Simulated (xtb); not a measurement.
# C5H5Cl2OW (WCpOCl2): GFN2-xTB (ALPB hexadecane)

Aim: the bond dissociation energy of C5H5Cl2OW (WCpOCl2) at GFN2-xTB (ALPB hexadecane), from 3 runs. 

The results are computed with xtb 6.7.1 later snapshot.

### 1 The system as given

C5H5Cl2OW has 14 atoms, charge 0, and is taken as a doublet. As SMILES, `[O]=[W+]1234([Cl])([Cl])<-[cH]5[cH]->1[cH]->2[cH-]->3[cH]->45`. Geometry: a GFN2-xTB relaxation, a rough one for these elements and not checked as a minimum. This is one conformer, not always the lowest. The run starts from this shape.

Some bond lengths: W1–C2 2.421 Å, W1–C3 2.421 Å, C2–C3 1.396 Å, W1–C4 2.278 Å, C3–C4 1.433 Å, W1–C5 2.220 Å, C4–C5 1.439 Å, W1–C6 2.278 Å, C2–C6 1.433 Å, C5–C6 1.439 Å, W1–O12 1.669 Å, W1–Cl13 2.298 Å, W1–Cl14 2.298 Å, C2–H7 1.083 Å, C3–H8 1.083 Å, C4–H9 1.085 Å. Some angles: W1–C2–C3 73.3°, W1–C2–C6 66.9°, C3–C2–C6 109.0°, C2–W1–C3 33.5°, C2–W1–C4 58.6°, C2–W1–C5 59.5°, C2–W1–C6 35.4°, C2–W1–O12 154.0°, C2–W1–Cl13 105.9°, C2–W1–Cl14 83.1°.

### 2 A structure relaxation at GFN2-xTB (ALPB hexadecane)

Input file struc.xyz:

```xyz
14
WCpOCl2
W      0.25789    -0.07922    -1.24731
C     -1.06562    -0.48506     0.73864
C     -0.79725     0.88443     0.70731
C      0.62210     1.08064     0.67975
C      1.22782    -0.22268     0.74489
C      0.17472    -1.20316     0.73198
H     -2.04430    -0.93607     0.84809
H     -1.53237     1.67591     0.78764
H      1.12429     2.02069     0.88070
H      2.27026    -0.42180     0.97958
H      0.28717    -2.25309     0.97964
O      1.54612    -0.35279    -2.27268
Cl    -0.73620     1.69594    -2.31499
Cl    -1.33463    -1.40375    -2.24324
```

Started as:

```
$ xtb struc.xyz --alpb hexadecane --uhf 1 -o > xtb.out 2> xtb.err
```

Output:

```text
* xtb version 6.7.1
[...]
      * Solvation model:               ALPB
        Solvent                        hexadecane
[...]
        Solvent mass                       8.6180E+01 g/mol
[...]
          :  # basis functions                  59          :
[...]
          :  # electrons                        51          :
[...]
          :  Hamiltonian                  GFN2-xTB          :
[...]
          :  net charge                          0          :
          :  unpaired electrons                  1          :
[...]
   *** convergence criteria satisfied after 23 iterations ***
[...]
   *** GEOMETRY OPTIMIZATION CONVERGED AFTER 6 ITERATIONS ***
[...]
   *** convergence criteria satisfied after 3 iterations ***
[...]
         ::                     SUMMARY                     ::
         :::::::::::::::::::::::::::::::::::::::::::::::::::::
         :: total energy             -29.023125566368 Eh    ::
         :: w/o Gsasa/hb/shift       -29.013196318712 Eh    ::
         :: gradient norm              0.000070742428 Eh/a0 ::
         :: HOMO-LUMO gap              1.848572350692 eV    ::
         ::.................................................::
         :: SCC energy               -29.279743160618 Eh    ::
         :: -> isotropic ES            0.034632954870 Eh    ::
         :: -> anisotropic ES         -0.010956727126 Eh    ::
         :: -> anisotropic XC          0.000179688661 Eh    ::
         :: -> dispersion             -0.015174407839 Eh    ::
         :: -> Gsolv                  -0.018220787345 Eh    ::
         ::    -> Gelec               -0.008291539689 Eh    ::
         ::    -> Gsasa               -0.014326174735 Eh    ::
         ::    -> Ghb                  0.000000000000 Eh    ::
         ::    -> Gshift               0.004396927079 Eh    ::
[...]
        26        1.0000           -0.3386949              -9.2164 (HOMO)
        27                         -0.2707611              -7.3678 (LUMO)
[...]
molecular dipole:
                 x           y           z       tot (Debye)
 q only:        0.086       0.065       3.482
   full:        0.213       0.030       3.085       7.861
molecular quadrupole (traceless):
[...]
          | TOTAL ENERGY              -29.023125566368 Eh   |
          | GRADIENT NORM               0.000070742428 Eh/α |
          | HOMO-LUMO GAP               1.848572350692 eV   |
           -------------------------------------------------
[...]
```

Standard error:

```text
normal termination of xtb
```

It also wrote xtbopt.xyz:

```text
14
 energy: -29.023125566368 gnorm: 0.000070742428 xtb: 6.7.1
W            0.25446919737242       -0.07904695850831       -1.24297510555104
C           -1.06438034025691       -0.48678527485778        0.73575049516177
C           -0.79613992652653        0.88455891758506        0.70376144437614
C            0.62463104491446        1.08053130917545        0.68045333872591
C            1.23108369152383       -0.22303728724963        0.75008545847755
C            0.17779933102324       -1.20406733858141        0.73418264854899
H           -2.04309362363259       -0.93905274774293        0.84742683356294
H           -1.53155229427699        1.67643627178251        0.78720283156858
H            1.12676020594243        2.02105541726165        0.88245473371408
H            2.27303794986216       -0.42132577859407        0.98991011402378
H            0.29037701263259       -2.25421060575760        0.98329366558892
O            1.54288735815365       -0.35291331000244       -2.27286608776415
Cl          -0.74083770636445        1.70237331842564       -2.32537560059126
Cl          -1.34504190036731       -1.40452593293617       -2.25330476984222
```

It took 0.18 s on 1 thread of Arm Neoverse N1, shared host.

The path in brief:

```csv
step,energy from the first frame kept (eV)
0,0.0000
1,-0.0016
2,-0.0022
3,-0.0019
4,-0.0023
5,-0.0023
```

After the run. Some bond lengths: W1–C2 2.413 Å, W1–C3 2.413 Å, C2–C3 1.398 Å, W1–C4 2.276 Å, C3–C4 1.434 Å, W1–C5 2.224 Å, C4–C5 1.439 Å, W1–C6 2.276 Å, C2–C6 1.434 Å, C5–C6 1.439 Å, W1–O12 1.672 Å, W1–Cl13 2.310 Å, W1–Cl14 2.310 Å, C2–H7 1.084 Å, C3–H8 1.084 Å, C4–H9 1.085 Å. Some angles: W1–C2–C3 73.2°, W1–C2–C6 67.1°, C3–C2–C6 108.9°, C2–W1–C3 33.7°, C2–W1–C4 58.8°, C2–W1–C5 59.6°, C2–W1–C6 35.5°, C2–W1–O12 154.0°, C2–W1–Cl13 106.2°, C2–W1–Cl14 83.3°.

### 3 C5H4Cl2OW: a structure relaxation at GFN2-xTB (ALPB hexadecane)

Input file .CHRG:

```
0
```

Input file .UHF:

```
0
```

Input file struc.xyz:

```xyz
13
start
W      0.257890    -0.079220    -1.247310
C     -1.065620    -0.485060     0.738640
C     -0.797250     0.884430     0.707310
C      0.622100     1.080640     0.679750
C      1.227820    -0.222680     0.744890
C      0.174720    -1.203160     0.731980
H     -2.044300    -0.936070     0.848090
H     -1.532370     1.675910     0.787640
H      2.270260    -0.421800     0.979580
H      0.287170    -2.253090     0.979640
O      1.546120    -0.352790    -2.272680
Cl    -0.736200     1.695940    -2.314990
Cl    -1.334630    -1.403750    -2.243240
```

Started as:

```
$ xtb struc.xyz --alpb hexadecane --opt | tee run.log
```

Output:

```text
* xtb version 6.7.1
[...]
      * Solvation model:               ALPB
        Solvent                        hexadecane
[...]
        Solvent mass                       8.6180E+01 g/mol
[...]
          :  # basis functions                  58          :
[...]
          :  # electrons                        50          :
[...]
          :  Hamiltonian                  GFN2-xTB          :
[...]
          :  net charge                          0          :
          :  unpaired electrons                  0          :
[...]
   *** convergence criteria satisfied after 26 iterations ***
[...]
   *** GEOMETRY OPTIMIZATION CONVERGED AFTER 11 ITERATIONS ***
[...]
   *** convergence criteria satisfied after 4 iterations ***
[...]
         ::                     SUMMARY                     ::
         :::::::::::::::::::::::::::::::::::::::::::::::::::::
         :: total energy             -28.469515817905 Eh    ::
         :: w/o Gsasa/hb/shift       -28.459540713958 Eh    ::
         :: gradient norm              0.000393536301 Eh/a0 ::
         :: HOMO-LUMO gap              1.579057969667 eV    ::
         ::.................................................::
         :: SCC energy               -28.710749354334 Eh    ::
         :: -> isotropic ES           -0.028828084568 Eh    ::
         :: -> anisotropic ES         -0.008638984905 Eh    ::
         :: -> anisotropic XC          0.000672323680 Eh    ::
         :: -> dispersion             -0.015074631088 Eh    ::
         :: -> Gsolv                  -0.015076677031 Eh    ::
         ::    -> Gelec               -0.005101573084 Eh    ::
         ::    -> Gsasa               -0.014372031026 Eh    ::
         ::    -> Ghb                  0.000000000000 Eh    ::
         ::    -> Gshift               0.004396927079 Eh    ::
[...]
        25        2.0000           -0.3823925             -10.4054 (HOMO)
        26                         -0.3243632              -8.8264 (LUMO)
[...]
molecular dipole:
                 x           y           z       tot (Debye)
 q only:       -0.496      -0.171       2.075
   full:       -0.808      -0.689       1.256       4.180
molecular quadrupole (traceless):
[...]
          | TOTAL ENERGY              -28.469515817905 Eh   |
          | GRADIENT NORM               0.000393536301 Eh/α |
          | HOMO-LUMO GAP               1.579057969667 eV   |
           -------------------------------------------------
[...]
```

Standard error:

```text
normal termination of xtb
```

It also wrote xtbopt.xyz:

```text
13
 energy: -28.469515817905 gnorm: 0.000393536301 xtb: 6.7.1
W            0.19873003368567        0.07195517085442       -1.23441153444996
C           -1.07314895375181       -0.53994359356782        0.76486945315278
C           -0.80452568994980        0.83922608917725        0.63790457499985
C            0.62454131450187        1.07616847606276        0.56366311086444
C            1.20808757236925       -0.24600386930514        0.71666170791917
C            0.17326236074946       -1.23715297341133        0.76871304841716
H           -2.04130460624176       -0.99541249570212        0.94928353311697
H           -1.55256216099276        1.62452919049473        0.72943725740247
H            2.26366822654760       -0.44424684542049        0.89608902129925
H            0.29733543762912       -2.27988505691554        1.04961591777153
O            1.52719302564251       -0.35117208972138       -2.15277388004810
Cl          -0.64114216384153        1.80452523963659       -2.39782475137007
Cl          -1.30442439634784       -1.34328724218184       -2.17192745907558
```

Run time: 0.32 s. Hardware: 1 thread of Arm Neoverse N1, shared host.

Steps, from the record of the run:

```csv
step,energy from the first frame kept (eV)
0,0.0000
1,-0.2881
2,-0.3212
3,-0.3283
4,-0.3308
5,-0.3323
6,-0.3327
7,-0.3332
8,-0.3334
9,-0.3335
10,-0.3336
```

After the run. Some bond lengths: W1–C2 2.447 Å, W1–C3 2.258 Å, C2–C3 1.411 Å, W1–C4 2.103 Å, C3–C4 1.450 Å, W1–C5 2.220 Å, C4–C5 1.453 Å, W1–C6 2.393 Å, C2–C6 1.428 Å, C5–C6 1.434 Å, W1–O11 1.670 Å, W1–Cl12 2.250 Å, W1–Cl13 2.267 Å, C2–H7 1.086 Å, C3–H8 1.088 Å, C5–H9 1.089 Å. Some angles: W1–C2–C3 65.4°, W1–C2–C6 70.8°, C3–C2–C6 108.1°, C2–W1–C3 34.6°, C2–W1–C4 61.7°, C2–W1–C5 58.8°, C2–W1–C6 34.3°, C2–W1–O11 143.1°, C2–W1–Cl12 114.9°, C2–W1–Cl13 80.6°.

### 4 The H atom: a single-point energy at GFN2-xTB (ALPB hexadecane)

Input file struc.xyz:

```xyz
1
H
H      1.12429     2.02069     0.88070
```

Run the same way, it converges to -0.39081 Eh (log not shown).

### 5 Outcome

At GFN2-xTB (ALPB hexadecane):

| quantity | value |
| --- | --- |
| run 1, GFN2-xTB: total energy at the end | -29.02313 Eh |
| run 1, GFN2-xTB: dipole moment | 7.86 D |
| run 1, GFN2-xTB: HOMO energy (partly filled) | -9.22 eV |
| run 1, GFN2-xTB: LUMO energy | -7.37 eV |
| run 1, GFN2-xTB: dispersion energy | -39.84 kJ/mol |
| run 1, GFN2-xTB: solvent term in the energy | -47.8 kJ/mol |
| run 1, GFN2-xTB: mean polarisability (D4 model) | 114.6 bohr³ |
| C5H4Cl2OW: total energy at the end | -28.46952 Eh |
| C5H4Cl2OW: dipole moment | 4.18 D |
| C5H4Cl2OW: HOMO energy | -10.41 eV |
| C5H4Cl2OW: LUMO energy | -8.83 eV |
| C5H4Cl2OW: HOMO–LUMO gap | 1.58 eV |
| C5H4Cl2OW: dispersion energy | -39.58 kJ/mol |
| C5H4Cl2OW: solvent term in the energy | -39.6 kJ/mol |
| C5H4Cl2OW: mean polarisability (D4 model) | 114.2 bohr³ |
| H atom: total energy | -0.39081 Eh |
| H atom: dipole moment | 0.00 D |
| H atom: HOMO energy (partly filled) | -10.71 eV |
| H atom: solvent term in the energy | 7.0 kJ/mol |
| H atom: mean polarisability (D4 model) | 5.0 bohr³ |
| dissociation energy into C5H4Cl2OW and H (relaxed fragments, no zero-point term) | 4.430 eV |

In words: The method runs without spin polarisation, so open shells lack the exchange term that lowers high spin: such energies come out too high. The dissociation energy into C5H4Cl2OW and H (relaxed fragments, no zero-point term) is 4.43 eV (427 kJ/mol). The optimisation (run 1, GFN2-xTB) took 6 steps and changed the energy by -0.002 eV. Mulliken charges (run 1, GFN2-xTB) run from -0.50 on O12 to +0.76 on W1. The optimisation (C5H4Cl2OW) took 11 steps and changed the energy by -0.334 eV.
